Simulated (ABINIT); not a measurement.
A run of ABINIT 10.8.3 (patched build) is set up as follows.

run.abi

```
# Datasets: one volume each
ndtset 7
getwfk -1
scalecart1 3*0.9795861087
scalecart2 3*0.9864848297
scalecart3 3*0.9932883884
scalecart4 3*1.0000000000
scalecart5 3*1.0066227096
scalecart6 3*1.0131594038
scalecart7 3*1.0196128224

# Pseudopotentials
pp_dirpath "./"
pseudos "Pt.GGA_PBE-JTH.xml, Se.GGA_PBE-JTH.xml"

# Structure
acell 3*1.0 Angstrom
rprim
     3.7018703300     0.0000000000     0.0000000000
    -1.8509351600     3.2059137500     0.0000000000
     0.0000000000     0.0000000000     3.6128420300
ntypat 2
znucl 78 34
natom 2
typat 1 2
xred
     0.0000000000     0.0000000000     0.0000000000
     0.6666666667     0.3333333333     0.5000000000

# Plane-wave basis
ecut 16.0
pawecutdg 32.0
pawxcdev 0

# k points
kptopt 1
ngkpt 8 8 7
nshiftk 1
shiftk 0.0 0.0 0.0

# Exchange and correlation
ixc 11

# Bands and occupations
nband 12
occopt 3
tsmear 0.00183747

# SCF cycle
nstep 100
tolvrs 1.0e-9

# Output
iomode 3
prtwf 1
prtden 0
prteig 0
prtebands 0
```

Potentials or basis: JTH PAW PBE v2.0.

The run is started by

```sh
$ abinit run.abi > log 2>&1
```

(1) Estimate the bulk modulus at fixed shape and positions.

(2) Estimate the equilibrium volume.

Answers

(1) 128 GPa (rough).

(2) 18.97 Å³/atom (rough: see the caveat).

Caveat: pressures at fixed basis lie under the slope of the energies; the minimum lies near or beyond the end of the volumes run; the cell was scaled at fixed shape and fractional positions, which overstates the stiffness of a crystal with free parameters, most of all of layers and chains.

Run time: the PBE equation of state behind this (2 atoms in its input) needed 2.5 min of wall time on one thread of Arm Neoverse V1. The host was shared, so the time is rough.
